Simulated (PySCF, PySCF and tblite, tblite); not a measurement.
# C₁₃H₆ClF₃OS₃: conformers and averaged spectra

Aim: find the conformers of C₁₃H₆ClF₃OS₃ (`COc1cc(-c2cc(F)c(-c3sc(F)cc3Cl)s2)sc1F`), weigh them, and average their properties.

Programs: PySCF 2.14.0 with density-fitted response routines of our own, and tblite 0.8.0. All values are computed, except where a source is named. Atoms count from 0 throughout.

## (1) The molecule as given

27 atoms, charge 0, multiplicity 1; geometry from: MMFF94s geometry.

Bonds of the start (Å): C0–H21 1.10, C0–H22 1.11, C0–H23 1.11, C0–O1 1.41, C10–C15 1.37, C10–S11 1.72, C12–C14 1.38, C12–F13 1.35, C14–C15 1.42, C14–H26 1.09, C15–Cl16 1.72, C19–F20 1.35, C2–C19 1.38, C2–C3 1.42, C3–C4 1.39, C3–H24 1.08, C4–C5 1.45, C4–S18 1.72, C5–C6 1.39, C5–S17 1.73, C6–C7 1.42, C6–H25 1.09, C7–C9 1.37, C7–F8 1.33 and more.

## (2) GFN2-xTB relaxation, conformer 1

The job: settings as JSON, then the geometry in Å.

```
{"job": {"xc": "GFN2-xTB", "basis": "xTB", "kind": "relax"}, "charge": 0, "multiplicity": 1}
C     -5.918300    -0.726500    -0.693600
O     -4.550800    -1.018800    -0.856800
C     -3.672000    -0.187600    -0.214300
C     -2.272100    -0.383500    -0.316000
C     -1.529500     0.548100     0.396300
C     -0.091100     0.641600     0.510800
C      0.656100     1.612800     1.167700
C      2.053100     1.375800     1.083800
F      2.957800     2.183000     1.641200
C      2.370800     0.246600     0.367100
C      3.682700    -0.280000     0.092300
S      4.720300    -0.717200     1.398300
C      5.934900    -1.206800     0.342300
F      7.127200    -1.702300     0.729100
C      5.603400    -1.045700    -0.984300
C      4.294100    -0.508900    -1.115000
Cl     3.637200    -0.183600    -2.673200
S      0.957000    -0.539000    -0.195100
S     -2.577200     1.687900     1.155900
C     -3.958200     0.920400     0.558100
F     -5.203700     1.376200     0.826000
H     -6.171200     0.258000    -1.117500
H     -6.225900    -0.781900     0.369500
H     -6.501300    -1.482800    -1.249900
H     -1.835900    -1.204000    -0.867000
H      0.222300     2.454300     1.703100
H      6.270400    -1.309700    -1.801000
```

On the command line:

```
> OMP_NUM_THREADS=1 python ens_run.py task.json out
```

The driver reads the study from task.json and runs its stages one after another.

The program printed:

```text
step      E/eV     max force
  0   -1725.41087    1.980
  1   -1725.54839    0.510
  2   -1725.56732    0.274
  3   -1725.57926    0.233
  4   -1725.59641    0.226
  5   -1725.60626    0.206
  6   -1725.61265    0.176
  7   -1725.61693    0.112
  8   -1725.62090    0.122
  9   -1725.62463    0.120
 10   -1725.62755    0.112
 11   -1725.62966    0.088
 12   -1725.63158    0.099
 13   -1725.63360    0.101
 14   -1725.63532    0.104
 15   -1725.63636    0.055
 16   -1725.63701    0.049
 17   -1725.63765    0.055
 18   -1725.63835    0.082
 19   -1725.63907    0.076
 20   -1725.63985    0.060
 21   -1725.64080    0.066
 22   -1725.64204    0.076
 23   -1725.64352    0.096
 24   -1725.64509    0.097
 25   -1725.64677    0.096
 26   -1725.64891    0.108
 27   -1725.65177    0.135
 28   -1725.65531    0.151
 29   -1725.65926    0.121
 30   -1725.66316    0.100
 31   -1725.66671    0.118
 32   -1725.67007    0.118
 33   -1725.67324    0.104
 34   -1725.67664    0.108
 35   -1725.68108    0.125
 36   -1725.68674    0.175
 37   -1725.68862    0.311
 38   -1725.69399    0.263
 39   -1725.69949    0.112
 40   -1725.70190    0.100
 41   -1725.70691    0.116
 42   -1725.70946    0.132
 43   -1725.71400    0.135
 44   -1725.71812    0.152
 45   -1725.72265    0.141
 46   -1725.72578    0.174
 47   -1725.72903    0.117
 48   -1725.73153    0.078
 49   -1725.73372    0.070
 50   -1725.73527    0.089
 51   -1725.73759    0.103
 52   -1725.73928    0.101
 53   -1725.74081    0.094
 54   -1725.74251    0.100
 55   -1725.74457    0.120
 56   -1725.74662    0.099
 57   -1725.74854    0.093
 58   -1725.75034    0.084
 59   -1725.75188    0.080
 60   -1725.75347    0.090
 61   -1725.75528    0.078
 62   -1725.75696    0.079
 63   -1725.75848    0.081
 64   -1725.75998    0.079
 65   -1725.76144    0.080
 66   -1725.76279    0.085
 67   -1725.76405    0.077
 68   -1725.76532    0.077
 69   -1725.76656    0.077
 70   -1725.76775    0.079
 71   -1725.76871    0.059
 72   -1725.76954    0.060
 73   -1725.77019    0.051
 74   -1725.77079    0.053
 75   -1725.77133    0.051
 76   -1725.77206    0.065
 77   -1725.77304    0.081
 78   -1725.77425    0.079
 79   -1725.77545    0.072
 80   -1725.77662    0.068
 81   -1725.77776    0.069
 82   -1725.77911    0.071
 83   -1725.78032    0.064
 84   -1725.78139    0.064
 85   -1725.78218    0.059
 86   -1725.78318    0.058
 87   -1725.78421    0.062
 88   -1725.78531    0.063
 89   -1725.78627    0.084
 90   -1725.78743    0.073
 91   -1725.78892    0.075
 92   -1725.79014    0.072
 93   -1725.79123    0.075
 94   -1725.79193    0.062
 95   -1725.79245    0.044
 96   -1725.79288    0.045
 97   -1725.79327    0.038
 98   -1725.79327    0.038
 99   -1725.79345    0.027
100   -1725.79374    0.033
101   -1725.79387    0.038
102   -1725.79422    0.039
103   -1725.79452    0.048
104   -1725.79486    0.048
105   -1725.79526    0.046
106   -1725.79573    0.044
107   -1725.79615    0.040
108   -1725.79649    0.037
109   -1725.79681    0.035
110   -1725.79716    0.042
111   -1725.79753    0.038
112   -1725.79787    0.039
113   -1725.79817    0.029
114   -1725.79844    0.027
115   -1725.79868    0.030
116   -1725.79888    0.031
117   -1725.79908    0.030
118   -1725.79930    0.033
119   -1725.79957    0.035
120   -1725.79985    0.035
121   -1725.80011    0.038
122   -1725.80038    0.040
123   -1725.80064    0.034
124   -1725.80086    0.026
125   -1725.80104    0.026
126   -1725.80119    0.024
127   -1725.80138    0.037
128   -1725.80161    0.043
129   -1725.80187    0.036
130   -1725.80212    0.036
131   -1725.80238    0.043
132   -1725.80266    0.041
133   -1725.80296    0.047
134   -1725.80325    0.050
135   -1725.80353    0.036
136   -1725.80377    0.032
137   -1725.80398    0.033
138   -1725.80415    0.031
139   -1725.80429    0.025
140   -1725.80442    0.023
141   -1725.80453    0.026
142   -1725.80462    0.021
143   -1725.80470    0.019
144   -1725.80478    0.020
145   -1725.80486    0.019
146   -1725.80493    0.023
147   -1725.80501    0.023
148   -1725.80511    0.023
149   -1725.80521    0.025
150   -1725.80532    0.022
151   -1725.80544    0.025
152   -1725.80557    0.024
153   -1725.80569    0.023
154   -1725.80580    0.021
155   -1725.80589    0.018
156   -1725.80600    0.018
157   -1725.80610    0.023
158   -1725.80619    0.017
159   -1725.80625    0.017
160   -1725.80630    0.017
161   -1725.80636    0.018
162   -1725.80642    0.019
163   -1725.80649    0.016
164   -1725.80657    0.019
165   -1725.80665    0.022
166   -1725.80673    0.024
167   -1725.80678    0.015
168   -1725.80681    0.012
169   -1725.80684    0.010
170   -1725.80687    0.017
171   -1725.80691    0.017
172   -1725.80694    0.011
173   -1725.80696    0.009
174   -1725.80697    0.009
175   -1725.80699    0.014
176   -1725.80702    0.014
177   -1725.80705    0.012
178   -1725.80708    0.013
179   -1725.80711    0.013
180   -1725.80714    0.015
181   -1725.80717    0.011
182   -1725.80720    0.012
183   -1725.80723    0.012
184   -1725.80727    0.017
185   -1725.80731    0.020
186   -1725.80737    0.021
187   -1725.80744    0.016
188   -1725.80750    0.017
189   -1725.80754    0.015
190   -1725.80757    0.011
191   -1725.80761    0.012
192   -1725.80765    0.013
193   -1725.80768    0.011
194   -1725.80771    0.012
195   -1725.80775    0.014
196   -1725.80780    0.012
197   -1725.80784    0.012
198   -1725.80787    0.009
199   -1725.80789    0.009
200   -1725.80791    0.009
201   -1725.80792    0.010
202   -1725.80794    0.010
203   -1725.80796    0.007
204   -1725.80797    0.008
205   -1725.80798    0.007
206   -1725.80799    0.007
207   -1725.80800    0.006
208   -1725.80801    0.005
209   -1725.80801    0.007
210   -1725.80802    0.009
211   -1725.80803    0.009
212   -1725.80805    0.007
213   -1725.80806    0.007
214   -1725.80807    0.007
215   -1725.80808    0.007
216   -1725.80809    0.006
217   -1725.80810    0.005
218   -1725.80810    0.004
```

Run time: 5.4 s. Hardware: 1 thread of Arm Neoverse V1, shared host.

Gain 0.397 eV; displacement 0.67 Å root mean square.

## (3) GFN2-xTB relaxation, conformer 2

The job: settings as JSON, then the geometry in Å.

```
{"job": {"xc": "GFN2-xTB", "basis": "xTB", "kind": "relax"}, "charge": 0, "multiplicity": 1}
C      4.958200     1.090800     0.554700
O      5.057000    -0.202300    -0.015200
C      3.889900    -0.806600    -0.307400
C      2.547900    -0.302200    -0.157500
C      1.579100    -1.210500    -0.569500
C      0.133500    -1.047400    -0.567500
C     -0.829400    -1.981100    -0.887200
C     -2.133400    -1.459600    -0.751700
F     -3.226600    -2.204500    -1.007200
C     -2.188100    -0.157000    -0.339500
C     -3.347500     0.663300    -0.131100
S     -4.456600     0.942200    -1.415500
C     -5.430800     1.922500    -0.429100
F     -6.547400     2.514300    -0.868800
C     -4.961400     2.057700     0.842800
C     -3.751900     1.317600     1.036500
Cl    -2.959100     1.284000     2.549800
S     -0.599400     0.443400    -0.122700
S      2.320400    -2.644100    -1.165200
C      3.878700    -2.058700    -0.850400
F      4.987300    -2.754900    -1.112600
H      4.473200     1.790100    -0.144700
H      5.966800     1.469500     0.767700
H      4.403100     1.061200     1.507400
H      2.306900     0.665000     0.268100
H     -0.632100    -3.001900    -1.186500
H     -5.458200     2.635600     1.602700
```

The program printed:

```text
step      E/eV     max force
  0   -1725.39349    1.544
  1   -1725.51107    0.413
  2   -1725.53040    0.249
  3   -1725.54268    0.218
  4   -1725.55709    0.224
  5   -1725.56733    0.207
  6   -1725.57444    0.135
  7   -1725.57896    0.117
  8   -1725.58253    0.121
  9   -1725.58526    0.099
 10   -1725.58709    0.077
 11   -1725.58825    0.071
 12   -1725.58933    0.078
 13   -1725.59067    0.077
 14   -1725.59204    0.077
 15   -1725.59307    0.067
 16   -1725.59381    0.053
 17   -1725.59458    0.061
 18   -1725.59568    0.082
 19   -1725.59715    0.097
 20   -1725.59874    0.085
 21   -1725.60023    0.066
 22   -1725.60167    0.067
 23   -1725.60320    0.088
 24   -1725.60487    0.089
 25   -1725.60673    0.089
 26   -1725.60909    0.109
 27   -1725.61252    0.130
 28   -1725.61731    0.145
 29   -1725.62266    0.166
 30   -1725.62771    0.170
 31   -1725.63195    0.162
 32   -1725.63604    0.158
 33   -1725.64066    0.234
 34   -1725.64609    0.209
 35   -1725.65157    0.184
 36   -1725.65765    0.156
 37   -1725.66112    0.165
 38   -1725.66562    0.120
 39   -1725.66825    0.118
 40   -1725.67023    0.133
 41   -1725.67228    0.110
 42   -1725.67642    0.109
 43   -1725.67930    0.117
 44   -1725.68242    0.092
 45   -1725.68483    0.103
 46   -1725.68704    0.127
 47   -1725.68939    0.124
 48   -1725.69111    0.082
 49   -1725.69251    0.061
 50   -1725.69322    0.072
 51   -1725.69544    0.105
 52   -1725.69766    0.090
 53   -1725.70003    0.100
 54   -1725.70209    0.095
 55   -1725.70433    0.109
 56   -1725.70681    0.110
 57   -1725.70916    0.088
 58   -1725.71105    0.095
 59   -1725.71281    0.086
 60   -1725.71474    0.108
 61   -1725.71657    0.109
 62   -1725.71785    0.079
 63   -1725.71873    0.068
 64   -1725.71953    0.081
 65   -1725.72072    0.085
 66   -1725.72195    0.080
 67   -1725.72327    0.069
 68   -1725.72441    0.065
 69   -1725.72547    0.065
 70   -1725.72652    0.064
 71   -1725.72761    0.065
 72   -1725.72853    0.071
 73   -1725.72951    0.092
 74   -1725.73037    0.085
 75   -1725.73130    0.075
 76   -1725.73196    0.070
 77   -1725.73289    0.066
 78   -1725.73370    0.078
 79   -1725.73443    0.054
 80   -1725.73508    0.053
 81   -1725.73584    0.066
 82   -1725.73684    0.083
 83   -1725.73807    0.073
 84   -1725.73925    0.082
 85   -1725.74029    0.074
 86   -1725.74133    0.068
 87   -1725.74257    0.110
 88   -1725.74427    0.083
 89   -1725.74592    0.066
 90   -1725.74687    0.052
 91   -1725.74750    0.060
 92   -1725.74819    0.055
 93   -1725.74887    0.057
 94   -1725.74951    0.055
 95   -1725.75001    0.056
 96   -1725.75059    0.051
 97   -1725.75113    0.055
 98   -1725.75165    0.044
 99   -1725.75212    0.044
100   -1725.75258    0.045
101   -1725.75307    0.045
102   -1725.75343    0.042
103   -1725.75374    0.029
104   -1725.75374    0.029
105   -1725.75386    0.025
106   -1725.75412    0.024
107   -1725.75420    0.026
108   -1725.75444    0.028
109   -1725.75464    0.028
110   -1725.75486    0.028
111   -1725.75508    0.035
112   -1725.75534    0.040
113   -1725.75562    0.038
114   -1725.75594    0.044
115   -1725.75631    0.043
116   -1725.75675    0.046
117   -1725.75723    0.049
118   -1725.75767    0.046
119   -1725.75799    0.033
120   -1725.75821    0.028
121   -1725.75839    0.028
122   -1725.75857    0.034
123   -1725.75875    0.028
124   -1725.75895    0.036
125   -1725.75916    0.035
126   -1725.75936    0.033
127   -1725.75953    0.028
128   -1725.75965    0.018
129   -1725.75974    0.018
130   -1725.75983    0.022
131   -1725.75991    0.024
132   -1725.76000    0.018
133   -1725.76008    0.023
134   -1725.76017    0.021
135   -1725.76027    0.026
136   -1725.76037    0.024
137   -1725.76047    0.018
138   -1725.76055    0.018
139   -1725.76064    0.022
140   -1725.76073    0.024
141   -1725.76085    0.022
142   -1725.76097    0.023
143   -1725.76110    0.025
144   -1725.76125    0.026
145   -1725.76142    0.026
146   -1725.76160    0.028
147   -1725.76174    0.026
148   -1725.76184    0.024
149   -1725.76195    0.023
150   -1725.76206    0.021
151   -1725.76217    0.021
152   -1725.76226    0.015
153   -1725.76231    0.016
154   -1725.76237    0.017
155   -1725.76242    0.022
156   -1725.76248    0.020
157   -1725.76253    0.015
158   -1725.76259    0.016
159   -1725.76268    0.020
160   -1725.76278    0.022
161   -1725.76286    0.019
162   -1725.76291    0.011
163   -1725.76294    0.013
164   -1725.76299    0.015
165   -1725.76304    0.016
166   -1725.76309    0.013
167   -1725.76313    0.012
168   -1725.76318    0.014
169   -1725.76325    0.018
170   -1725.76334    0.021
171   -1725.76344    0.020
172   -1725.76355    0.018
173   -1725.76367    0.021
174   -1725.76379    0.022
175   -1725.76390    0.021
176   -1725.76398    0.017
177   -1725.76404    0.015
178   -1725.76411    0.015
179   -1725.76417    0.017
180   -1725.76424    0.014
181   -1725.76430    0.016
182   -1725.76437    0.019
183   -1725.76445    0.019
184   -1725.76453    0.019
185   -1725.76458    0.019
186   -1725.76462    0.016
187   -1725.76466    0.013
188   -1725.76471    0.013
189   -1725.76474    0.011
190   -1725.76478    0.009
191   -1725.76480    0.010
192   -1725.76482    0.009
193   -1725.76483    0.007
194   -1725.76484    0.009
195   -1725.76486    0.008
196   -1725.76487    0.008
197   -1725.76490    0.011
198   -1725.76492    0.012
199   -1725.76496    0.016
200   -1725.76501    0.014
201   -1725.76506    0.014
202   -1725.76510    0.014
203   -1725.76513    0.011
204   -1725.76515    0.009
205   -1725.76517    0.009
206   -1725.76519    0.009
207   -1725.76521    0.007
208   -1725.76522    0.007
209   -1725.76523    0.006
210   -1725.76524    0.005
211   -1725.76525    0.005
212   -1725.76525    0.005
213   -1725.76526    0.004
214   -1725.76526    0.003
```

Run time: 5.4 s. Hardware: 1 thread of Arm Neoverse V1, shared host.

Relaxing gained 0.372 eV and moved the atoms by 0.66 Å on average (rms).

## (4) GFN2-xTB relaxation, conformer 3

The job: settings as JSON, then the geometry in Å.

```
{"job": {"xc": "GFN2-xTB", "basis": "xTB", "kind": "relax"}, "charge": 0, "multiplicity": 1}
C     -6.140300     0.093300     0.518400
O     -4.883600     0.486900     1.018000
C     -3.790100    -0.063400     0.407400
C     -2.476400     0.274300     0.818300
C     -1.489300    -0.367600     0.095300
C     -0.061000    -0.247000     0.275300
C      0.588700     0.261800     1.391200
C      2.001400     0.247500     1.256400
F      2.823700     0.684400     2.214100
C      2.424400    -0.255800     0.052900
C      3.779900    -0.418500    -0.406900
S      4.872000    -1.414300     0.480400
C      6.118000    -1.108200    -0.610700
F      7.359300    -1.632300    -0.512200
C      5.756800    -0.264900    -1.639900
C      4.397200     0.135100    -1.504100
Cl     3.692400     1.212700    -2.645400
S      1.091900    -0.726300    -0.915300
S     -2.199500    -1.361500    -1.113400
C     -3.765000    -0.939600    -0.643800
F     -4.860700    -1.429400    -1.261800
H     -6.272100     0.412500    -0.521400
H     -6.907700     0.617500     1.122700
H     -6.317600    -0.987700     0.633500
H     -2.271800     0.954600     1.645700
H      0.072400     0.617700     2.286900
H      6.437100     0.035100    -2.429600
```

The program printed:

```text
step      E/eV     max force
  0   -1725.33355    2.003
  1   -1725.47977    0.545
  2   -1725.50137    0.326
  3   -1725.51316    0.295
  4   -1725.52940    0.227
  5   -1725.53847    0.190
  6   -1725.54408    0.155
  7   -1725.54789    0.111
  8   -1725.55099    0.106
  9   -1725.55352    0.100
 10   -1725.55547    0.085
 11   -1725.55716    0.091
 12   -1725.55898    0.106
 13   -1725.56101    0.114
 14   -1725.56285    0.107
 15   -1725.56413    0.061
 16   -1725.56501    0.065
 17   -1725.56581    0.057
 18   -1725.56654    0.073
 19   -1725.56712    0.056
 20   -1725.56765    0.055
 21   -1725.56829    0.063
 22   -1725.56916    0.072
 23   -1725.57019    0.083
 24   -1725.57119    0.076
 25   -1725.57210    0.055
 26   -1725.57309    0.074
 27   -1725.57435    0.104
 28   -1725.57602    0.119
 29   -1725.57807    0.107
 30   -1725.58042    0.098
 31   -1725.58293    0.122
 32   -1725.58562    0.111
 33   -1725.58867    0.118
 34   -1725.59221    0.137
 35   -1725.59632    0.142
 36   -1725.60125    0.146
 37   -1725.60603    0.153
 38   -1725.60914    0.153
 39   -1725.61065    0.227
 40   -1725.61411    0.111
 41   -1725.61793    0.076
 42   -1725.62386    0.097
 43   -1725.62899    0.244
 44   -1725.63382    0.169
 45   -1725.64396    0.180
 46   -1725.65346    0.205
 47   -1725.66113    0.177
 48   -1725.66218    0.354
 49   -1725.66806    0.284
 50   -1725.67495    0.146
 51   -1725.67936    0.096
 52   -1725.68601    0.164
 53   -1725.68968    0.173
 54   -1725.69328    0.107
 55   -1725.69541    0.095
 56   -1725.69744    0.091
 57   -1725.69981    0.107
 58   -1725.70242    0.084
 59   -1725.70384    0.089
 60   -1725.70536    0.069
 61   -1725.70700    0.079
 62   -1725.70876    0.078
 63   -1725.71033    0.073
 64   -1725.71174    0.074
 65   -1725.71297    0.067
 66   -1725.71402    0.066
 67   -1725.71492    0.068
 68   -1725.71578    0.056
 69   -1725.71666    0.054
 70   -1725.71750    0.057
 71   -1725.71827    0.072
 72   -1725.71896    0.075
 73   -1725.71964    0.068
 74   -1725.72036    0.064
 75   -1725.72113    0.065
 76   -1725.72196    0.063
 77   -1725.72294    0.067
 78   -1725.72415    0.073
 79   -1725.72562    0.085
 80   -1725.72729    0.090
 81   -1725.72923    0.105
 82   -1725.73131    0.107
 83   -1725.73378    0.110
 84   -1725.73569    0.082
 85   -1725.73706    0.065
 86   -1725.73807    0.071
 87   -1725.73933    0.069
 88   -1725.74041    0.070
 89   -1725.74128    0.053
 90   -1725.74187    0.049
 91   -1725.74247    0.053
 92   -1725.74302    0.043
 93   -1725.74336    0.044
 94   -1725.74363    0.038
 95   -1725.74363    0.038
 96   -1725.74379    0.033
 97   -1725.74419    0.030
 98   -1725.74429    0.027
 99   -1725.74452    0.035
100   -1725.74469    0.034
101   -1725.74488    0.034
102   -1725.74504    0.032
103   -1725.74520    0.028
104   -1725.74534    0.029
105   -1725.74549    0.025
106   -1725.74564    0.028
107   -1725.74577    0.026
108   -1725.74589    0.028
109   -1725.74602    0.028
110   -1725.74614    0.024
111   -1725.74626    0.025
112   -1725.74638    0.032
113   -1725.74653    0.028
114   -1725.74672    0.034
115   -1725.74695    0.036
116   -1725.74721    0.043
117   -1725.74747    0.040
118   -1725.74770    0.033
119   -1725.74791    0.029
120   -1725.74808    0.032
121   -1725.74822    0.031
122   -1725.74832    0.021
123   -1725.74840    0.018
124   -1725.74846    0.025
125   -1725.74853    0.028
126   -1725.74859    0.019
127   -1725.74864    0.019
128   -1725.74869    0.013
129   -1725.74872    0.016
130   -1725.74875    0.012
131   -1725.74878    0.013
132   -1725.74880    0.011
133   -1725.74883    0.013
134   -1725.74887    0.013
135   -1725.74891    0.017
136   -1725.74897    0.018
137   -1725.74902    0.019
138   -1725.74907    0.018
139   -1725.74913    0.017
140   -1725.74920    0.020
141   -1725.74927    0.020
142   -1725.74936    0.022
143   -1725.74945    0.021
144   -1725.74953    0.017
145   -1725.74960    0.016
146   -1725.74965    0.019
147   -1725.74971    0.018
148   -1725.74977    0.016
149   -1725.74982    0.014
150   -1725.74986    0.014
151   -1725.74990    0.016
152   -1725.74994    0.011
153   -1725.74996    0.010
154   -1725.74998    0.008
155   -1725.75000    0.007
156   -1725.75001    0.008
157   -1725.75002    0.008
158   -1725.75003    0.008
159   -1725.75004    0.006
160   -1725.75005    0.006
161   -1725.75007    0.008
162   -1725.75009    0.008
163   -1725.75011    0.008
164   -1725.75013    0.010
165   -1725.75015    0.009
166   -1725.75018    0.012
167   -1725.75020    0.012
168   -1725.75023    0.009
169   -1725.75025    0.009
170   -1725.75026    0.007
171   -1725.75027    0.007
172   -1725.75028    0.007
173   -1725.75029    0.006
174   -1725.75030    0.007
175   -1725.75030    0.007
176   -1725.75032    0.008
177   -1725.75033    0.009
178   -1725.75034    0.007
179   -1725.75035    0.007
180   -1725.75037    0.009
181   -1725.75038    0.010
182   -1725.75040    0.011
183   -1725.75042    0.010
184   -1725.75044    0.008
185   -1725.75046    0.010
186   -1725.75047    0.009
187   -1725.75049    0.009
188   -1725.75050    0.009
189   -1725.75052    0.008
190   -1725.75054    0.010
191   -1725.75055    0.009
192   -1725.75057    0.008
193   -1725.75058    0.007
194   -1725.75059    0.008
195   -1725.75061    0.008
196   -1725.75062    0.008
197   -1725.75063    0.006
198   -1725.75064    0.006
199   -1725.75064    0.006
200   -1725.75065    0.006
201   -1725.75066    0.006
202   -1725.75067    0.005
203   -1725.75067    0.005
204   -1725.75068    0.004
```

Wall time 5 s (1 thread of Arm Neoverse V1, shared host).

Relaxing gained 0.417 eV and moved the atoms by 0.74 Å on average (rms).

(Part 1 of 4 ends here.)
